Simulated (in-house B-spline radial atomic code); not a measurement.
# Cm⁴²⁺: binding energies from hole states

Aim: binding energies of the shells of Cm⁴²⁺, from runs with electrons taken out, set against the orbital energies of the parent.

Method: Dirac-Hartree-Fock, average of configuration, Fermi nucleus, basis-set limit. Code: in-house B-spline radial atomic code version 1.

### 1 The system

| Item | Value |
| --- | --- |
| element | curium (Z = 96) |
| charge | +42 |
| electrons | 54 |
| configuration | [Kr] 4d10 4f8 |
| Hamiltonian | Dirac-Coulomb |
| nucleus | Fermi, rms radius 5.815 fm |

The outer shells:

[Kr] 4d10 4f8
```
[Kr] core
4d [↑↓][↑↓][↑↓][↑↓][↑↓]
4f [↑↓][↑ ][↑ ][↑ ][↑ ][↑ ][↑ ]
```

The boxes draw the filling by Hund's rule, which heavy ions in jj coupling don't follow; these runs average over all states of the configuration.

Input settings:

```ini
Z = 96
electrons = 54.0
configuration = [Kr] 4d10 4f8
hamiltonian = dirac
method = hf
spin_polarised = False
nucleus = fermi
rms_radius = 5.815319278795736
mass_number = 247
atomic_mass = 247.070352678
speed_of_light = 137.035999084
```

This reference run was done before. Its total energy is -30295.927422 hartree, and its levels are (the highest eight at most):

```tsv
orbital	occupation	energy (eV)	<r> (bohr)
3d5/2	6	-5709.42	0.1325
4s1/2	2	-3248.94	0.2902
4p1/2	2	-3067.29	0.2867
4p3/2	4	-2738.68	0.3179
4d3/2	4	-2451.68	0.3089
4d5/2	6	-2389.33	0.3179
4f5/2	3.42857	-2038.45	0.2933
4f7/2	4.57143	-2020.79	0.2973
```

### 2 The 1s hole

The settings differ from step 1 so:

```diff
@@ -1,4 +1,4 @@
 Z = 96
-electrons = 54.0
-configuration = [Kr] 4d10 4f8
+electrons = 53.0
+configuration = 1s1 2s2 2p6 3s2 3p6 3d10 4s2 4p6 4d10 4f8
 hamiltonian = dirac
```

Main fields of the result record, rounded:

```text
{
  "status": "converged",
  "scf [iteration, energy, orbital gradient]": [
    [1, -25320.6443645, 6.51],
    [2, -25476.4872765, 1.69],
    [3, -25486.978193, 0.602],
    [4, -25488.4495044, 0.222],
    [5, -25488.6642418, 0.0636],
    [6, -25488.681046, 0.00125],
    [7, -25488.6810514, 1.77e-05],
    [8, -25488.6810514, 3.42e-07]
  ],
  "energy [hartree]": {"total": -25488.6810514, "kinetic": 31460.2906609, "nuclear": -63690.9120776, "coulomb": 7093.78331979, "exact_exchange": -351.842954543},
  "breit [hartree]": {"gaunt": 25.70402, "retardation": -3.393438, "frequency_dependence": -0.680787},
  "qed [hartree]": {"self_energy": 25.82301, "uehling": -6.662046, "wichmann_kroll": 0.3713742},
  "recoil [hartree]": 0.03472005,
  "total_with_corrections [hartree]": -25447.4841952,
  "orbitals [hartree, bohr; first row names the columns]": [
    ["name", "occ", "eps", "<r>"],
    ["1s1/2", 1.0, -4879.5751, 0.012784],
    ["2s1/2", 2.0, -990.33461, 0.052405],
    ["2p1/2", 2.0, -964.1556, 0.042007],
    ["2p3/2", 4.0, -782.96119, 0.052775],
    ["3s1/2", 2.0, -304.22239, 0.13596],
    ["3p1/2", 2.0, -290.88888, 0.12697],
    ["3p3/2", 4.0, -247.80123, 0.14582],
    ["3d3/2", 4.0, -225.31341, 0.12529],
    ["3d5/2", 6.0, -216.75794, 0.13083],
    ["4s1/2", 2.0, -123.41421, 0.28657],
    ["4p1/2", 2.0, -117.01194, 0.28222],
    ["4p3/2", 4.0, -104.37563, 0.31329],
    ["4d3/2", 4.0, -93.71536, 0.30387],
    ["4d5/2", 6.0, -91.291318, 0.31287],
    ["4f5/2", 3.4286, -78.163839, 0.28806],
    ["4f7/2", 4.5714, -77.471892, 0.29208]
  ],
  "sum_r [bohr^k]": {"-1": 663.5736, "1": 10.61434, "2": 3.07402},
  "energy_minus_base [hartree]": 4807.24637,
  "energy_minus_base_with_corrections [hartree]": 4775.79054
}
```

It took 0.91 s on 1 thread, shared host.

energy_minus_base is the energy less that of the reference run.

Radial density 4πr²n(r) and radial functions P(r) = rR(r):

```tsv
r (bohr)	4πr²n	1s1/2	4f7/2
0.00107	19.21	3.2854	0.0000
0.00155	29.85	4.0963	0.0000
0.00223	44.06	4.9830	0.0000
0.00321	61.38	5.8904	0.0000
0.00462	78.85	6.6805	0.0000
0.00665	91.21	7.1405	0.0001
0.00958	94.48	7.0081	0.0004
0.0138	95.29	6.0834	0.0017
0.0199	115.3	4.4229	0.0062
0.0286	161.8	2.5135	0.0213
0.0412	187.8	0.9985	0.0685
0.0593	160.5	0.2436	0.1979
0.0854	165.5	0.0302	0.4972
0.123	175.8	-0.0011	1.0345
0.177	109.7	-0.0021	1.6800
0.255	113.6	0.0004	1.9766
0.367	74.64	0.0009	1.5194
0.529	11.15	0.0003	0.6502
0.761	0.2555	0.0000	0.1203
1.10	0.0004335	0.0000	0.0061
```

On the record's full grid the radial density has clear maxima near r = 0.0096, 0.041, 0.10, 0.26 bohr.

X-ray form factor of the spherical density:

```tsv
sinθ/λ (1/Å)	f (electrons)
0	53.000
0.1	52.774
0.2	52.105
0.3	51.016
0.4	49.547
0.6	45.680
0.8	40.996
1	36.019
1.4	26.895
1.8	20.326
2.5	14.419
4	8.720
6	4.598
```

### 3 The 2s hole

The settings differ from step 2 so:

```diff
@@ -2,3 +2,3 @@
 electrons = 53.0
-configuration = 1s1 2s2 2p6 3s2 3p6 3d10 4s2 4p6 4d10 4f8
+configuration = 1s2 2s1 2p6 3s2 3p6 3d10 4s2 4p6 4d10 4f8
 hamiltonian = dirac
```

From the record:

```text
{
  "status": "converged",
  "scf [iteration, energy, orbital gradient]": [
    [1, -29162.5952479, 6.5],
    [2, -29315.3071055, 1.72],
    [3, -29325.4289497, 0.626],
    [4, -29326.8515541, 0.222],
    [5, -29327.0597937, 0.0678],
    [6, -29327.076007, 0.00142],
    [7, -29327.0760142, 1.01e-05],
    [8, -29327.0760142, 2.41e-07]
  ],
  "energy [hartree]": {"total": -29327.0760142, "kinetic": 36632.4944265, "nuclear": -72820.924445, "coulomb": 7262.28112399, "exact_exchange": -400.927119705},
  "breit [hartree]": {"gaunt": 45.52481, "retardation": -4.767901, "frequency_dependence": -1.278748},
  "qed [hartree]": {"self_energy": 38.25472, "uehling": -10.19056, "wichmann_kroll": 0.5705438},
  "recoil [hartree]": 0.03643433,
  "total_with_corrections [hartree]": -29258.9267059,
  "orbitals [hartree, bohr; first row names the columns]": [
    ["name", "occ", "eps", "<r>"],
    ["1s1/2", 2.0, -4830.1882, 0.012806],
    ["2s1/2", 1.0, -984.59819, 0.052835],
    ["2p1/2", 2.0, -952.53417, 0.042411],
    ["2p3/2", 4.0, -776.37083, 0.053106],
    ["3s1/2", 2.0, -302.68831, 0.13642],
    ["3p1/2", 2.0, -288.97745, 0.1277],
    ["3p3/2", 4.0, -246.76649, 0.14635],
    ["3d3/2", 4.0, -225.0555, 0.12556],
    ["3d5/2", 6.0, -216.60128, 0.13105],
    ["4s1/2", 2.0, -122.99303, 0.28744],
    ["4p1/2", 2.0, -116.48858, 0.2834],
    ["4p3/2", 4.0, -104.08383, 0.31413],
    ["4d3/2", 4.0, -93.634989, 0.30424],
    ["4d5/2", 6.0, -91.240239, 0.31314],
    ["4f5/2", 3.4286, -78.232675, 0.28783],
    ["4f7/2", 4.5714, -77.538612, 0.29184]
  ],
  "sum_r [bohr^k]": {"-1": 758.7433, "1": 10.59278, "2": 3.079133},
  "energy_minus_base [hartree]": 968.851408,
  "energy_minus_base_with_corrections [hartree]": 964.348031
}
```

It took 0.71 s on 1 thread, shared host.

### 4 The 2p1/2 hole

In configurations, a minus sign after the shell means j = l − 1/2 and a plus sign j = l + 1/2; the count of electrons follows.

The settings differ from step 3 so:

```diff
@@ -2,3 +2,3 @@
 electrons = 53.0
-configuration = 1s2 2s1 2p6 3s2 3p6 3d10 4s2 4p6 4d10 4f8
+configuration = 1s2 2s2 2p-1 2p+4 3s2 3p6 3d10 4s2 4p6 4d10 4f8
 hamiltonian = dirac
```

From the record:

```text
{
  "status": "converged",
  "scf [iteration, energy, orbital gradient]": [
    [1, -29194.0334488, 6.5],
    [2, -29347.3855034, 1.67],
    [3, -29357.6017683, 0.595],
    [4, -29359.0369902, 0.222],
    [5, -29359.2469205, 0.0627],
    [6, -29359.2632856, 0.00139],
    [7, -29359.2632926, 1.09e-05],
    [8, -29359.2632926, 2.4e-07]
  ],
  "energy [hartree]": {"total": -29359.2632926, "kinetic": 36684.8476832, "nuclear": -72876.5238043, "coulomb": 7234.43789521, "exact_exchange": -402.025066783},
  "breit [hartree]": {"gaunt": 43.59972, "retardation": -4.57671, "frequency_dependence": -1.254982},
  "qed [hartree]": {"self_energy": 40.49814, "uehling": -10.78189, "wichmann_kroll": 0.5999703},
  "recoil [hartree]": 0.04004784,
  "total_with_corrections [hartree]": -29291.1389918,
  "orbitals [hartree, bohr; first row names the columns]": [
    ["name", "occ", "eps", "<r>"],
    ["1s1/2", 2.0, -4835.9035, 0.012796],
    ["2s1/2", 2.0, -984.50486, 0.05266],
    ["2p1/2", 1.0, -956.58547, 0.042541],
    ["2p3/2", 4.0, -778.91644, 0.053016],
    ["3s1/2", 2.0, -303.20505, 0.13634],
    ["3p1/2", 2.0, -288.90308, 0.12756],
    ["3p3/2", 4.0, -247.08063, 0.1462],
    ["3d3/2", 4.0, -224.99974, 0.12557],
    ["3d5/2", 6.0, -216.76295, 0.13092],
    ["4s1/2", 2.0, -123.12565, 0.28719],
    ["4p1/2", 2.0, -116.4812, 0.28337],
    ["4p3/2", 4.0, -104.17014, 0.31388],
    ["4d3/2", 4.0, -93.623351, 0.30425],
    ["4d5/2", 6.0, -91.286072, 0.31295],
    ["4f5/2", 3.4286, -78.215652, 0.28789],
    ["4f7/2", 4.5714, -77.523899, 0.29188]
  ],
  "sum_r [bohr^k]": {"-1": 759.3354, "1": 10.59863, "2": 3.078111},
  "energy_minus_base [hartree]": 936.664129,
  "energy_minus_base_with_corrections [hartree]": 932.135745
}
```

Run time: 0.66 s. Hardware: 1 thread, shared host.

### 5 The 2p3/2 hole

The settings differ from step 4 so:

```diff
@@ -2,3 +2,3 @@
 electrons = 53.0
-configuration = 1s2 2s2 2p-1 2p+4 3s2 3p6 3d10 4s2 4p6 4d10 4f8
+configuration = 1s2 2s2 2p-2 2p+3 3s2 3p6 3d10 4s2 4p6 4d10 4f8
 hamiltonian = dirac
```

From the record:

```text
{
  "status": "converged",
  "scf [iteration, energy, orbital gradient]": [
    [1, -29369.1323194, 6.48],
    [2, -29521.708521, 1.8],
    [3, -29531.8263569, 0.64],
    [4, -29533.2485718, 0.225],
    [5, -29533.4567558, 0.0683],
    [6, -29533.4729648, 0.00142],
    [7, -29533.472972, 1.07e-05],
    [8, -29533.472972, 2.85e-07]
  ],
  "energy [hartree]": {"total": -29533.4729721, "kinetic": 37368.0633813, "nuclear": -73761.8834212, "coulomb": 7266.35958846, "exact_exchange": -406.012520695},
  "breit [hartree]": {"gaunt": 45.40582, "retardation": -4.570532, "frequency_dependence": -0.9801491},
  "qed [hartree]": {"self_energy": 40.53953, "uehling": -10.8979, "wichmann_kroll": 0.6076662},
  "recoil [hartree]": 0.03892985,
  "total_with_corrections [hartree]": -29463.3296035,
  "orbitals [hartree, bohr; first row names the columns]": [
    ["name", "occ", "eps", "<r>"],
    ["1s1/2", 2.0, -4829.2431, 0.012802],
    ["2s1/2", 2.0, -982.79007, 0.052713],
    ["2p1/2", 2.0, -953.35597, 0.042421],
    ["2p3/2", 3.0, -777.53522, 0.053302],
    ["3s1/2", 2.0, -302.92473, 0.13645],
    ["3p1/2", 2.0, -288.99864, 0.12769],
    ["3p3/2", 4.0, -246.65074, 0.14624],
    ["3d3/2", 4.0, -225.11288, 0.12553],
    ["3d5/2", 6.0, -216.48804, 0.13111],
    ["4s1/2", 2.0, -123.04924, 0.28735],
    ["4p1/2", 2.0, -116.49398, 0.28339],
    ["4p3/2", 4.0, -104.0561, 0.31418],
    ["4d3/2", 4.0, -93.652383, 0.30418],
    ["4d5/2", 6.0, -91.215398, 0.31322],
    ["4f5/2", 3.4286, -78.235213, 0.28782],
    ["4f7/2", 4.5714, -77.539148, 0.29185]
  ],
  "sum_r [bohr^k]": {"-1": 768.5595, "1": 10.59303, "2": 3.079431},
  "energy_minus_base [hartree]": 762.45445,
  "energy_minus_base_with_corrections [hartree]": 759.945133
}
```

Wall time 0.69 s (1 thread, shared host).

### 6 The 3s hole

The settings differ from step 5 so:

```diff
@@ -2,3 +2,3 @@
 electrons = 53.0
-configuration = 1s2 2s2 2p-2 2p+3 3s2 3p6 3d10 4s2 4p6 4d10 4f8
+configuration = 1s2 2s2 2p6 3s1 3p6 3d10 4s2 4p6 4d10 4f8
 hamiltonian = dirac
```

From the record:

```text
{
  "status": "converged",
  "scf [iteration, energy, orbital gradient]": [
    [1, -29844.244511, 7.97],
    [2, -29989.5229448, 2.32],
    [3, -29998.7534504, 0.828],
    [4, -30000.0622467, 0.294],
    [5, -30000.2562234, 0.086],
    [6, -30000.2709524, 0.00179],
    [7, -30000.2709601, 1.56e-05],
    [8, -30000.2709601, 2.84e-07]
  ],
  "energy [hartree]": {"total": -30000.2709601, "kinetic": 37706.9029256, "nuclear": -74673.5633407, "coulomb": 7383.24114835, "exact_exchange": -416.851693396},
  "breit [hartree]": {"gaunt": 47.77411, "retardation": -4.978417, "frequency_dependence": -1.245133},
  "qed [hartree]": {"self_energy": 40.17732, "uehling": -10.71512, "wichmann_kroll": 0.5983229},
  "recoil [hartree]": 0.03757597,
  "total_with_corrections [hartree]": -29928.6223005,
  "orbitals [hartree, bohr; first row names the columns]": [
    ["name", "occ", "eps", "<r>"],
    ["1s1/2", 2.0, -4818.2482, 0.012806],
    ["2s1/2", 2.0, -976.77863, 0.052876],
    ["2p1/2", 2.0, -945.32489, 0.042566],
    ["2p3/2", 4.0, -770.59263, 0.053296],
    ["3s1/2", 1.0, -301.62026, 0.13732],
    ["3p1/2", 2.0, -286.60952, 0.12836],
    ["3p3/2", 4.0, -244.89743, 0.14713],
    ["3d3/2", 4.0, -223.21074, 0.12645],
    ["3d5/2", 6.0, -214.97362, 0.1319],
    ["4s1/2", 2.0, -122.59975, 0.288],
    ["4p1/2", 2.0, -116.0667, 0.28439],
    ["4p3/2", 4.0, -103.73371, 0.31512],
    ["4d3/2", 4.0, -93.298999, 0.30542],
    ["4d5/2", 6.0, -90.943382, 0.31424],
    ["4f5/2", 3.4286, -78.212756, 0.28833],
    ["4f7/2", 4.5714, -77.527568, 0.29229]
  ],
  "sum_r [bohr^k]": {"-1": 778.0523, "1": 10.54655, "2": 3.080917},
  "energy_minus_base [hartree]": 295.656462,
  "energy_minus_base_with_corrections [hartree]": 294.652436
}
```

Wall time 0.7 s (1 thread, shared host).

### 7 The 3p1/2 hole

The settings differ from step 6 so:

```diff
@@ -2,3 +2,3 @@
 electrons = 53.0
-configuration = 1s2 2s2 2p6 3s1 3p6 3d10 4s2 4p6 4d10 4f8
+configuration = 1s2 2s2 2p6 3s2 3p-1 3p+4 3d10 4s2 4p6 4d10 4f8
 hamiltonian = dirac
```

From the record:

```text
{
  "status": "converged",
  "scf [iteration, energy, orbital gradient]": [
    [1, -29857.818419, 7.92],
    [2, -30003.9832744, 2.29],
    [3, -30013.277625, 0.82],
    [4, -30014.5964744, 0.292],
    [5, -30014.7920902, 0.0845],
    [6, -30014.8069144, 0.00175],
    [7, -30014.8069221, 1.42e-05],
    [8, -30014.8069221, 2.92e-07]
  ],
  "energy [hartree]": {"total": -30014.8069221, "kinetic": 37728.9151819, "nuclear": -74699.8467153, "coulomb": 7373.54970055, "exact_exchange": -417.42508923},
  "breit [hartree]": {"gaunt": 47.38854, "retardation": -4.943976, "frequency_dependence": -1.254575},
  "qed [hartree]": {"self_energy": 40.69288, "uehling": -10.85296, "wichmann_kroll": 0.6050546},
  "recoil [hartree]": 0.03843676,
  "total_with_corrections [hartree]": -29943.1335165,
  "orbitals [hartree, bohr; first row names the columns]": [
    ["name", "occ", "eps", "<r>"],
    ["1s1/2", 2.0, -4819.3738, 0.012805],
    ["2s1/2", 2.0, -977.54603, 0.052826],
    ["2p1/2", 2.0, -945.49183, 0.0426],
    ["2p3/2", 4.0, -771.1414, 0.053283],
    ["3s1/2", 2.0, -301.09083, 0.13698],
    ["3p1/2", 1.0, -287.49848, 0.12871],
    ["3p3/2", 4.0, -245.41962, 0.14701],
    ["3d3/2", 4.0, -223.02826, 0.12639],
    ["3d5/2", 6.0, -215.25506, 0.13183],
    ["4s1/2", 2.0, -122.7225, 0.28806],
    ["4p1/2", 2.0, -115.98302, 0.28418],
    ["4p3/2", 4.0, -103.78926, 0.31499],
    ["4d3/2", 4.0, -93.313026, 0.30535],
    ["4d5/2", 6.0, -90.978289, 0.31411],
    ["4f5/2", 3.4286, -78.185016, 0.28843],
    ["4f7/2", 4.5714, -77.555297, 0.2921]
  ],
  "sum_r [bohr^k]": {"-1": 778.3292, "1": 10.55157, "2": 3.081224},
  "energy_minus_base [hartree]": 281.1205,
  "energy_minus_base_with_corrections [hartree]": 280.14122
}
```

Run time: 0.72 s. Hardware: 1 thread, shared host.

### 8 The 3p3/2 hole

The settings differ from step 7 so:

```diff
@@ -2,3 +2,3 @@
 electrons = 53.0
-configuration = 1s2 2s2 2p6 3s2 3p-1 3p+4 3d10 4s2 4p6 4d10 4f8
+configuration = 1s2 2s2 2p6 3s2 3p-2 3p+3 3d10 4s2 4p6 4d10 4f8
 hamiltonian = dirac
```

From the record:

```text
{
  "status": "converged",
  "scf [iteration, energy, orbital gradient]": [
    [1, -29902.027436, 7.82],
    [2, -30045.6022732, 2.13],
    [3, -30054.5971098, 0.766],
    [4, -30055.8770565, 0.285],
    [5, -30056.0677183, 0.0785],
    [6, -30056.08204, 0.00181],
    [7, -30056.0820479, 1.74e-05],
    [8, -30056.0820479, 3.09e-07]
  ],
  "energy [hartree]": {"total": -30056.0820479, "kinetic": 37892.0208185, "nuclear": -74920.4741017, "coulomb": 7391.46669769, "exact_exchange": -419.095462371},
  "breit [hartree]": {"gaunt": 47.77231, "retardation": -4.943161, "frequency_dependence": -1.177774},
  "qed [hartree]": {"self_energy": 40.71004, "uehling": -10.88457, "wichmann_kroll": 0.6071188},
  "recoil [hartree]": 0.03812012,
  "total_with_corrections [hartree]": -29983.9599543,
  "orbitals [hartree, bohr; first row names the columns]": [
    ["name", "occ", "eps", "<r>"],
    ["1s1/2", 2.0, -4817.6943, 0.012806],
    ["2s1/2", 2.0, -976.72079, 0.052843],
    ["2p1/2", 2.0, -945.06147, 0.042567],
    ["2p3/2", 4.0, -770.17224, 0.053342],
    ["3s1/2", 2.0, -300.76321, 0.13703],
    ["3p1/2", 2.0, -286.80151, 0.1284],
    ["3p3/2", 3.0, -245.21368, 0.14758],
    ["3d3/2", 4.0, -223.08822, 0.12651],
    ["3d5/2", 6.0, -214.66913, 0.13195],
    ["4s1/2", 2.0, -122.65686, 0.28823],
    ["4p1/2", 2.0, -116.04798, 0.28446],
    ["4p3/2", 4.0, -103.67736, 0.31485],
    ["4d3/2", 4.0, -93.270826, 0.30552],
    ["4d5/2", 6.0, -90.904827, 0.31441],
    ["4f5/2", 3.4286, -78.198081, 0.28844],
    ["4f7/2", 4.5714, -77.479404, 0.29256]
  ],
  "sum_r [bohr^k]": {"-1": 780.6278, "1": 10.54079, "2": 3.080029},
  "energy_minus_base [hartree]": 239.845374,
  "energy_minus_base_with_corrections [hartree]": 239.314782
}
```

Wall time 0.68 s (1 thread, shared host).

### 9 The 3d3/2 hole

The settings differ from step 8 so:

```diff
@@ -2,3 +2,3 @@
 electrons = 53.0
-configuration = 1s2 2s2 2p6 3s2 3p-2 3p+3 3d10 4s2 4p6 4d10 4f8
+configuration = 1s2 2s2 2p6 3s2 3p6 3d-3 3d+6 4s2 4p6 4d10 4f8
 hamiltonian = dirac
```

From the record:

```text
{
  "status": "converged",
  "scf [iteration, energy, orbital gradient]": [
    [1, -29922.5207976, 7.14],
    [2, -30067.9762409, 2.07],
    [3, -30077.1088783, 0.768],
    [4, -30078.4093031, 0.281],
    [5, -30078.6030209, 0.0755],
    [6, -30078.6175711, 0.00157],
    [7, -30078.6175778, 1.06e-05],
    [8, -30078.6175778, 3.29e-07]
  ],
  "energy [hartree]": {"total": -30078.6175778, "kinetic": 37918.2544476, "nuclear": -74954.3237454, "coulomb": 7377.2076655, "exact_exchange": -419.755945508},
  "breit [hartree]": {"gaunt": 47.92516, "retardation": -4.991699, "frequency_dependence": -1.236867},
  "qed [hartree]": {"self_energy": 40.81039, "uehling": -10.88549, "wichmann_kroll": 0.6072458},
  "recoil [hartree]": 0.03830554,
  "total_with_corrections [hartree]": -30006.3505281,
  "orbitals [hartree, bohr; first row names the columns]": [
    ["name", "occ", "eps", "<r>"],
    ["1s1/2", 2.0, -4817.615, 0.012807],
    ["2s1/2", 2.0, -977.41537, 0.052844],
    ["2p1/2", 2.0, -945.39185, 0.042564],
    ["2p3/2", 4.0, -771.04527, 0.053303],
    ["3s1/2", 2.0, -301.49552, 0.13694],
    ["3p1/2", 2.0, -286.82906, 0.12835],
    ["3p3/2", 4.0, -245.50971, 0.14698],
    ["3d3/2", 3.0, -223.55409, 0.127],
    ["3d5/2", 6.0, -215.394, 0.13177],
    ["4s1/2", 2.0, -122.74513, 0.28803],
    ["4p1/2", 2.0, -116.08727, 0.28434],
    ["4p3/2", 4.0, -103.79507, 0.31499],
    ["4d3/2", 4.0, -93.273529, 0.3049],
    ["4d5/2", 6.0, -91.000693, 0.31405],
    ["4f5/2", 3.4286, -78.140763, 0.28862],
    ["4f7/2", 4.5714, -77.562521, 0.29205]
  ],
  "sum_r [bohr^k]": {"-1": 780.9804, "1": 10.55294, "2": 3.081595},
  "energy_minus_base [hartree]": 217.309844,
  "energy_minus_base_with_corrections [hartree]": 216.924208
}
```

Run time: 0.77 s. Hardware: 1 thread, shared host.

### 10 What the holes cost

| hole | ΔSCF (eV) | with Breit, QED, recoil (eV) | −ε of the parent (eV) | −ε less ΔSCF (eV) |
| --- | --- | --- | --- | --- |
| 1s | 130811.8 | 129955.9 | 130895.6 | 83.80 |
| 2s | 26363.8 | 26241.2 | 26404.9 | 41.14 |
| 2p1/2 | 25487.9 | 25364.7 | 25535.0 | 47.10 |
| 2p3/2 | 20747.4 | 20679.2 | 20787.8 | 40.36 |
| 3s | 8045.22 | 8017.90 | 8061.26 | 16.04 |
| 3p1/2 | 7649.68 | 7623.03 | 7667.18 | 17.50 |
| 3p3/2 | 6526.53 | 6512.09 | 6541.03 | 14.50 |
| 3d3/2 | 5913.30 | 5902.81 | 5930.96 | 17.66 |

Every ΔSCF value lies below −ε, since the other electrons relax into the hole: by 83.8 eV for 1s and 17.66 eV for 3d3/2. The difference of the 1s and 2p3/2 holes gives a Kα1 line at 109276.7 eV for this charge state (with Breit, QED and recoil). The spin-orbit splitting of the 2p hole is 4685.55 eV with those corrections. Values are for the free ion, measured from the vacuum level.
